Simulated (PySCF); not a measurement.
**C₅H₈OSi: runs on many settings**

Which settings matter for C₅H₈OSi (`COC1=CC=C[SiH2]1`)?

The runs use PySCF 2.14.0, with density-fitted response routines of our own; the level of theory stands in each step. All values are computed, except where a source is named. Atoms count from 0, in the outputs and in this text.

## (1) The molecule as given

15 atoms, charge 0, multiplicity 1; geometry from: GFN2-xTB.

Bonds of the start (Å): C0–O1 1.41, O1–C2 1.35, C2–C3 1.35, C3–C4 1.45, C4–C5 1.34, C5–Si6 1.88, Si6–C2 1.91, C0–H7 1.09, C0–H8 1.09, C0–H9 1.09, C3–H10 1.08, C4–H11 1.08, C5–H12 1.08, Si6–H13 1.46, Si6–H14 1.46.

## (2) NMR shieldings: LC-wPBE/def2-SVPD

Job settings and geometry (Å):

```
{"job": {"kind": "nmr", "xc": "LC-wPBE", "basis": "def2-SVPD", "pop": false, "grid": 4}, "charge": 0, "multiplicity": 1}
C      2.494722    -0.526222     0.380569
O      1.632824     0.120839    -0.529155
C      0.310000     0.114999    -0.248421
C     -0.322692    -0.435974     0.803415
C     -1.762437    -0.258753     0.804668
C     -2.306929     0.420411    -0.217176
Si    -0.952333     0.960914    -1.401136
H      3.501761    -0.407595    -0.016232
H      2.254511    -1.591333     0.462040
H      2.434407    -0.069476     1.373788
H      0.148736    -0.976916     1.610300
H     -2.337818    -0.675948     1.620429
H     -3.367247     0.594165    -0.288666
H     -0.736947     2.405459    -1.481906
H     -0.994970     0.333419    -2.721774
```

Method: GIAO LC-wPBE/def2-SVPD NMR shielding, non-relativistic, gas phase.

Launch:

```bash
> OMP_NUM_THREADS=1 python probes_run.py task.json out
```

One launch serves the whole session: the jobs run in the order shown.

The program printed:

```text
coarse grid: 13104 points
cycle   1  E = -559.2899813663  dE =  1.279e+00  |g| = 5.143e-01  |ddm| = 6.614e+00
cycle   2  E = -559.3166629693  dE = -2.668e-02  |g| = 4.682e-01  |ddm| = 1.546e+00
cycle   3  E = -559.3551058627  dE = -3.844e-02  |g| = 7.721e-02  |ddm| = 7.268e-01
cycle   4  E = -559.3564004180  dE = -1.295e-03  |g| = 3.304e-02  |ddm| = 2.150e-01
cycle   5  E = -559.3567110962  dE = -3.107e-04  |g| = 9.095e-03  |ddm| = 8.358e-02
cycle   6  E = -559.3567398890  dE = -2.879e-05  |g| = 2.492e-03  |ddm| = 2.579e-02
cycle   7  E = -559.3567441920  dE = -4.303e-06  |g| = 1.269e-03  |ddm| = 7.426e-03
final grid: 325888 points
cycle   8  E = -559.4600774521  dE = -3.304e-05  |g| = 4.778e-03  |ddm| = 1.113e-01
cycle   9  E = -559.4600789810  dE = -1.529e-06  |g| = 4.469e-03  |ddm| = 2.039e-02
cycle  10  E = -559.4600830066  dE = -4.026e-06  |g| = 7.127e-04  |ddm| = 7.256e-03
cycle  11  E = -559.4600831470  dE = -1.405e-07  |g| = 2.200e-04  |ddm| = 1.889e-03
cycle  12  E = -559.4600831795  dE = -3.242e-08  |g| = 8.282e-05  |ddm| = 1.176e-03
cycle  13  E = -559.4600831874  dE = -7.903e-09  |g| = 3.975e-05  |ddm| = 3.088e-04
cycle  14  E = -559.4600831860  dE =  1.350e-09  |g| = 1.704e-05  |ddm| = 2.008e-04
cycle  15  E = -559.4600831863  dE = -2.827e-10  |g| = 5.087e-06  |ddm| = 8.665e-05
converged SCF energy = -559.4600831863

GIAO shielding tensors (ppm)
atom      isotropic    diamagn.    paramagn.     s11        s22        s33       span
  0 C      143.686     236.471     -92.786    115.094    124.332    191.632     76.538
  1 O      249.814     388.711    -138.897    147.983    248.232    353.228    205.245
  2 C       23.772     266.919    -243.147    -66.797     30.410    107.703    174.501
  3 C       88.611     267.375    -178.764      0.267     97.595    167.971    167.704
  4 C       46.205     259.163    -212.958    -75.285     51.635    162.264    237.549
  5 C       86.218     257.227    -171.009    -18.064     90.979    185.739    203.803
  6 Si     460.055     889.707    -429.652    404.839    461.554    513.772    108.933
  7 H       27.793      32.720      -4.927     23.847     26.333     33.199      9.352
  8 H       28.330      26.821       1.509     25.522     25.979     33.490      7.968
  9 H       28.331      26.791       1.541     25.522     25.994     33.478      7.956
 10 H       26.122      32.515      -6.393     23.519     24.359     30.487      6.968
 11 H       24.488      26.770      -2.282     22.069     23.585     27.809      5.740
 12 H       26.427      29.295      -2.868     25.710     25.752     27.819      2.109
 13 H       27.401      31.568      -4.168     24.454     25.366     32.381      7.927
 14 H       27.399      31.571      -4.172     24.455     25.363     32.379      7.925
```

Run time: 86 s. Hardware: 1 thread of Arm Neoverse V1, shared host; peak memory 0.91 GiB.

Shifts follow as δ = σ(reference) − σ, with reference shieldings (ppm) from runs at the same level and on the same kind of geometry: 1H TMS 31.92, 13C TMS 197.9, 29Si TMS 387.2, 17O H2O 342.0. The references are single molecules in the gas phase, so shifts against H2O, NH3, PH3, H3PO4 or CFCl3 are not on the usual liquid scales and can be off by tens of ppm. Atoms listed in one row are averaged.

```tsv
atoms	environment	σ (ppm)	δ (ppm)
C2	alkene carbon bearing oxygen	23.8	174.1
C4	alkene CH	46.2	151.7
C5	alkene CH	86.2	111.7
C3	β carbon of an enol-ether or enamine type C=C	88.6	109.3
C0	methyl carbon bonded to O	143.7	54.2
H11	hydrogen on an alkene CH	24.49	7.44
H10	hydrogen on a β carbon of an enol-ether or enamine type C=C	26.12	5.80
H12	hydrogen on an alkene CH	26.43	5.50
H13, H14	hydrogen on a silicon bonded to 2 C, in a 5-membered ring	27.40	4.52
H7, H8, H9	hydrogen on a methyl carbon bonded to O	28.15	3.77
O1	ether oxygen	249.8	92.2
Si6	silicon bonded to 2 C, 2 H, in a 5-membered ring	460.1	-72.8
```

Ring of atoms C2, C3, C4, C5, Si6: NICS(0) 2.6, NICS(1) 0.1, NICS(1)zz 5.3 ppm (means of both faces).

## (3) J couplings: PBE0/IGLO-II

Settings changed since step 2:

```diff
@@ -1,2 +1,2 @@
-{"job": {"kind": "nmr", "xc": "LC-wPBE", "basis": "def2-SVPD", "pop": false, "grid": 4}, "charge": 0, "multiplicity": 1}
+{"job": {"kind": "j", "xc": "PBE0", "basis": "IGLO-II", "scf": {"guess": "vsap", "damp": 0.3}}, "charge": 0, "multiplicity": 1}
 C      2.494722    -0.526222     0.380569
```

Level: PBE0/IGLO-II indirect spin-spin coupling, non-relativistic, gas phase.

The program printed:

```text
damping 0.30 in the first 6 cycles
final grid: 122152 points
cycle   1  E = -550.8609517737  dE =  7.078e+00  |g| = 4.928e+00  |ddm| = 3.779e+01
cycle   2  E = -546.0437220528  dE =  4.817e+00  |g| = 6.397e+00  |ddm| = 3.839e+01
cycle   3  E = -508.4034330580  dE =  3.764e+01  |g| = 8.695e+00  |ddm| = 4.685e+01
cycle   4  E = -502.7308401103  dE =  5.673e+00  |g| = 1.231e+01  |ddm| = 4.768e+01
cycle   5  E = -444.8510860672  dE =  5.788e+01  |g| = 1.352e+01  |ddm| = 3.498e+01
cycle   6  E = -187.9684069892  dE =  2.569e+02  |g| = 2.710e+01  |ddm| = 3.936e+01
cycle   7  E = -177.3054507488  dE =  1.066e+01  |g| = 3.551e+01  |ddm| = 2.684e+01
cycle   8  E = -475.8525225312  dE = -2.985e+02  |g| = 1.300e+01  |ddm| = 3.356e+01
cycle   9  E = -475.1661078556  dE =  6.864e-01  |g| = 1.334e+01  |ddm| = 3.725e+01
cycle  10  E = -551.7797332688  dE = -7.661e+01  |g| = 4.371e+00  |ddm| = 2.518e+01
cycle  11  E = -544.5313013914  dE =  7.248e+00  |g| = 6.107e+00  |ddm| = 1.881e+01
cycle  12  E = -559.2044021272  dE = -1.467e+01  |g| = 1.263e+00  |ddm| = 1.148e+01
cycle  13  E = -559.5495508391  dE = -3.451e-01  |g| = 5.760e-01  |ddm| = 1.238e+00
cycle  14  E = -559.6039554003  dE = -5.440e-02  |g| = 2.679e-01  |ddm| = 5.110e-01
cycle  15  E = -559.6181927505  dE = -1.424e-02  |g| = 9.569e-02  |ddm| = 2.356e-01
cycle  16  E = -559.6196996432  dE = -1.507e-03  |g| = 3.976e-02  |ddm| = 9.873e-02
cycle  17  E = -559.6200497875  dE = -3.501e-04  |g| = 1.013e-02  |ddm| = 3.809e-02
cycle  18  E = -559.6200771954  dE = -2.741e-05  |g| = 3.824e-03  |ddm| = 1.271e-02
cycle  19  E = -559.6200805944  dE = -3.399e-06  |g| = 1.437e-03  |ddm| = 3.877e-03
cycle  20  E = -559.6200810461  dE = -4.517e-07  |g| = 3.343e-04  |ddm| = 1.200e-03
cycle  21  E = -559.6200810708  dE = -2.470e-08  |g| = 1.002e-04  |ddm| = 3.020e-04
cycle  22  E = -559.6200810729  dE = -2.113e-09  |g| = 3.050e-05  |ddm| = 1.108e-04
cycle  23  E = -559.6200810731  dE = -2.035e-10  |g| = 1.048e-05  |ddm| = 2.976e-05
converged SCF energy = -559.6200810731

Indirect spin-spin couplings (Hz)
  i      j    bonds     total        FC       PSO       DSO        SD
  0 C    1 O    1     27.506    28.049    -0.428    -0.115         -
  0 C    2 C    2     -4.597    -4.135    -0.428    -0.033         -
  0 C    3 C    3      6.293     6.399    -0.133     0.028         -
  0 C    4 C    4      0.227     0.229     0.048    -0.050         -
  0 C    5 C    4      0.330     0.364     0.029    -0.063         -
  0 C    6 Si   3     -4.362    -4.146    -0.111     0.055    -0.160
  0 C    7 H    1    134.511   133.727     0.026     0.758         -
  0 C    8 H    1    129.136   128.295     0.023     0.818         -
  0 C    9 H    1    129.098   128.258     0.022     0.818         -
  0 C   10 H    4      0.408     0.376    -0.248     0.281         -
  0 C   11 H    5     -0.162    -0.141     0.177    -0.198         -
  0 C   12 H    5      0.870     0.911     0.237    -0.278         -
  0 C   13 H    4     -0.278    -0.249     0.208    -0.236         -
  0 C   14 H    4     -0.278    -0.250     0.209    -0.237         -
  1 O    2 C    1     40.727    35.246     5.638    -0.156         -
  1 O    3 C    2      5.283     2.468     2.795     0.020         -
  1 O    4 C    3     -1.363    -1.132    -0.272     0.041         -
  1 O    5 C    3     -2.772    -3.009     0.199     0.038         -
  1 O    6 Si   2     17.649    17.652    -0.078     0.002     0.074
  1 O    7 H    2    -12.752   -12.258    -0.550     0.057         -
  1 O    8 H    2     -1.911    -1.316    -0.718     0.122         -
  1 O    9 H    2     -1.899    -1.302    -0.719     0.122         -
  1 O   10 H    3     -3.110    -3.496     0.314     0.072         -
  1 O   11 H    4     -0.239    -0.246    -0.185     0.192         -
  1 O   12 H    4     -0.471    -0.534    -0.129     0.191         -
  1 O   13 H    3      0.417     0.422    -0.021     0.016         -
  1 O   14 H    3      0.418     0.423    -0.021     0.016         -
  2 C    3 C    1     71.757    79.570    -8.120     0.307         -
  2 C    4 C    2      9.697     9.512     0.142     0.044         -
  2 C    5 C    2     13.439    13.277     0.108     0.053         -
  2 C    6 Si   1    -74.949   -74.677     1.017    -0.145    -1.144
  2 C    7 H    3     10.167    10.347     0.376    -0.556         -
  2 C    8 H    3      1.261     1.439    -0.186     0.008         -
  2 C    9 H    3      1.308     1.486    -0.189     0.011         -
  2 C   10 H    2     -4.798    -3.351    -1.175    -0.272         -
  2 C   11 H    3      9.535     9.618     0.328    -0.410         -
  2 C   12 H    3      3.648     3.540     0.472    -0.364         -
  2 C   13 H    2      3.314     3.381    -0.006    -0.061         -
  2 C   14 H    2      3.303     3.371    -0.005    -0.062         -
  3 C    4 C    1     59.045    61.163    -2.371     0.253         -
  3 C    5 C    2      0.171     0.145     0.028    -0.002         -
  3 C    6 Si   2    -20.580   -20.807     0.261    -0.001    -0.033
  3 C    7 H    4      0.215     0.364     0.203    -0.352         -
  3 C    8 H    4      0.754     0.802    -0.275     0.226         -
  3 C    9 H    4      0.753     0.801    -0.277     0.230         -
  3 C   10 H    1    146.548   145.208     0.275     1.065         -
  3 C   11 H    2      3.781     4.199    -0.203    -0.214         -
  3 C   12 H    3     12.059    12.189     0.348    -0.478         -
  3 C   13 H    3      1.388     1.531     0.167    -0.310         -
  3 C   14 H    3      1.390     1.533     0.167    -0.311         -
  4 C    5 C    1     61.990    70.965    -9.185     0.210         -
  4 C    6 Si   2     -4.446    -4.585     0.139     0.003    -0.002
  4 C    8 H    5     -0.537    -0.522     0.094    -0.109         -
  4 C    9 H    5     -0.534    -0.519     0.093    -0.108         -
  4 C   10 H    2      0.831     1.299    -0.247    -0.220         -
  4 C   11 H    1    149.582   148.977    -0.288     0.892         -
  4 C   12 H    2     -5.113    -3.261    -1.439    -0.413         -
  4 C   13 H    3      4.245     4.423     0.151    -0.330         -
  4 C   14 H    3      4.244     4.423     0.151    -0.330         -
  5 C    6 Si   1    -66.349   -66.987     1.786    -0.102    -1.045
  5 C    7 H    5      0.216     0.257     0.234    -0.274         -
  5 C    8 H    5      0.352     0.405     0.134    -0.186         -
  5 C    9 H    5      0.350     0.402     0.133    -0.185         -
  5 C   10 H    3      8.373     8.485     0.380    -0.492         -
  5 C   11 H    2     -2.742    -1.136    -1.150    -0.456         -
  5 C   12 H    1    151.952   151.141    -0.045     0.856         -
  5 C   13 H    2      3.424     3.528     0.124    -0.228         -
  5 C   14 H    2      3.428     3.532     0.123    -0.228         -
  6 Si   8 H    4      0.597     0.654    -0.159     0.168    -0.065
  6 Si   9 H    4      0.599     0.655    -0.158     0.167    -0.065
  6 Si  10 H    3    -10.302   -10.450    -0.257     0.332     0.073
  6 Si  11 H    3    -14.921   -15.062    -0.296     0.340     0.097
  6 Si  12 H    2    -11.604   -11.503    -0.037     0.223    -0.288
  6 Si  13 H    1   -195.355  -195.768     0.906    -0.268    -0.225
  6 Si  14 H    1   -195.352  -195.765     0.906    -0.268    -0.225
  7 H    8 H    2    -12.120   -11.970     2.379    -2.528         -
  7 H    9 H    2    -12.120   -11.970     2.378    -2.528         -
  8 H    9 H    2    -10.521   -10.429     2.206    -2.299         -
  8 H   10 H    5     -0.310    -0.469    -1.677     1.836         -
  8 H   11 H    6      0.177     0.222     0.415    -0.459         -
  8 H   12 H    6     -0.466    -0.347     0.784    -0.903         -
  8 H   13 H    5      0.202     0.372     0.945    -1.114         -
  8 H   14 H    5      0.261     0.359     0.425    -0.524         -
  9 H   10 H    5     -0.310    -0.470    -1.690     1.851         -
  9 H   11 H    6      0.176     0.220     0.412    -0.456         -
  9 H   12 H    6     -0.463    -0.344     0.783    -0.902         -
  9 H   13 H    5      0.257     0.355     0.423    -0.521         -
  9 H   14 H    5      0.201     0.371     0.945    -1.115         -
 10 H   11 H    3      4.801     4.863     0.123    -0.185         -
 10 H   12 H    4     -0.157     0.039     1.636    -1.831         -
 10 H   13 H    4      0.286     0.544     1.255    -1.513         -
 10 H   14 H    4      0.292     0.549     1.255    -1.513         -
 11 H   12 H    3     10.937    11.394     0.223    -0.680         -
 11 H   13 H    4     -0.793    -0.529     1.259    -1.523         -
 11 H   14 H    4     -0.797    -0.532     1.259    -1.523         -
 12 H   13 H    3      0.069     0.270     0.819    -1.020         -
 12 H   14 H    3      0.070     0.271     0.818    -1.018         -
 13 H   14 H    2      5.218     5.827     1.580    -2.189         -
```

Wall time 69 s (1 thread of Arm Neoverse V1, shared host); peak memory 0.94 GiB.

Its HOMO lies at -5.91 eV, against -8.49 eV in step 2 (LC-wPBE/def2-SVPD), a different level, so the two don't compare directly.

(Continued in part 2 of 2.)
